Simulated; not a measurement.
# RbGeN: a trial structure relaxed

Aim: relax a trial structure of RbGeN and see where it ends.

Computed with an electronic-structure code (DFT PBE, scalar-relativistic, plane waves, PAW, unless a step's input says otherwise).

### Step 1. The system as given

Symmetry: I4_1md, No. 109, tetragonal system. The conventional cell has a = 4.266 Å, b = 4.266 Å, c = 15.230 Å, α = 90.00°, β = 90.00°, γ = 90.00°. Rb (site symmetry 2mm) is surrounded by 6 Ge at 3.26 to 3.35 Å and 6 N at 3.28 to 3.30 Å. Ge (site symmetry 2mm) is surrounded by 3 N at 2.49 to 2.51 Å. N (site symmetry 2mm) is surrounded by 3 Ge at 2.49 to 2.51 Å and 6 Rb at 3.28 to 3.30 Å.

Coordinates:

```cif
data_structure
_symmetry_space_group_name_H-M 'I4_1md'
_symmetry_Int_Tables_number 109
_cell_length_a 4.2655
_cell_length_b 4.2655
_cell_length_c 15.2304
_cell_angle_alpha 90.000
_cell_angle_beta 90.000
_cell_angle_gamma 90.000
_cell_volume 277.11
loop_
_atom_site_label
_atom_site_type_symbol
_atom_site_symmetry_multiplicity
_atom_site_Wyckoff_symbol
_atom_site_fract_x
_atom_site_fract_y
_atom_site_fract_z
_atom_site_occupancy
Rb1 Rb 4 a 0.00000 0.00000 0.83080 1
Ge1 Ge 4 a 0.50000 0.50000 0.75000 1
N1 N 4 a 0.50000 0.50000 0.91511 1
```

A structure generator made this guess: species swapped into a database cell of LaAsRh (I4_1md, No. 109), with Rb on the La sites, Ge on the As sites and N on the Rh sites. Its size is a rough estimate.

### Step 2. Probe: one point on a coarse mesh

The input, input.yaml:

```yaml
crystal:
  lattice:
    - [-2.13276538, 2.13276538, 7.61520028]
    - [2.13276538, -2.13276538, 7.61520028]
    - [2.13276538, 2.13276538, -7.61520028]
  atoms:
    - { symbol: Rb, position: [0.0808, 0.0808, 0.0] }
    - { symbol: Rb, position: [0.8308, 0.3308, 0.5] }
    - { symbol: Ge, position: [0.5, 0.5, 0.0] }
    - { symbol: Ge, position: [0.25, 0.75, 0.5] }
    - { symbol: "N", position: [0.66511001, 0.66511001, 0.0] }
    - { symbol: "N", position: [0.41511001, 0.91511001, 0.5] }
basis:
  ecutwfc: 420
kpoints:
  mp_grid: { grid: [6, 6, 6] }
hamiltonian:
  xc: pbe
scf:
  occupations: { method: gaussian, width: 0.1 }
  lower_state_search: "off"
output:
  forces: true
  stress: true
  eigenvalues: true
```

Command:

```sh
dft run input.yaml --threads 1 --pin off --max-ram 2560MiB --backend cpu --events-out ev --progress --plain --runs-dir out
```

Standard output, shortened:

```text
Warning: RAYON_NUM_THREADS=1 ignored (pool sized by the plan → 1); use --threads N
[...]
Pseudopotentials: kind: paw
Pseudopotential: Rb, paw, valence charge 9, recommended cutoff 420 eV (normal), Rb.paw
Pseudopotential: Ge, paw, valence charge 14, recommended cutoff 420 eV (normal), Ge.paw
Pseudopotential: N, paw, valence charge 5, recommended cutoff 420 eV (normal), N.paw
Functional definition: PBE
[...]
Crystal: 6 atoms, lattice volume = 138.557 Å³
Basis set: ecut = 420 eV, 2673 PW (Γ), FFT grids on a1+a3, a2+a3, a3, exchange–correlation on 60×60×120 points (8 copies of the dense FFT grid, shifted against one another)
Bands: 34, of which v1, the nominal top of the filled ones, is band 28 counted from 1 (27 counted from 0)
[...]
SCF converged after 7 iterations
Free energy (F): -15887.268946 eV
[...]
E sigma→0 (E₀):  -15887.258926 eV
Entropy (-TS):   -0.020040 eV (-3.340 meV/atom)
Fermi energy:    6.140618 eV
[...]
--- Forces (eV/Å), atoms counted from 1 ---
  atom   1  Rb     0.00000000     0.00000000     0.21396723
  atom   2  Rb     0.00000000    -0.00000000     0.21396723
  atom   3  Ge     0.00000000    -0.00000000    -0.30846002
  atom   4  Ge     0.00000000     0.00000000    -0.30846002
  atom   5  N      0.00000000     0.00000000     0.09447715
  atom   6  N     -0.00000000    -0.00000000     0.09447715
[...]
--- Stress (GPa, compression-positive) ---
       -1.216768       0.000000       0.000000
        0.000000      -1.216768       0.000000
        0.000000      -0.000000     -10.019858
  P = ⅓ Tr σ = -4.1511 GPa (-41.511 kbar)
--- Band table (eV; the first three rows and the last of 30) ---
[...]
```

Run time: 14 s. Hardware: 1 thread of Arm Neoverse V1, shared host; peak memory 0.39 GiB.

Read-out: pressure -4.2 GPa, largest force 0.31 eV/Å, gap on this mesh none (metal). A guess like this is first relaxed loosely on the coarse mesh.

(Part 1 of 3 ends here.)
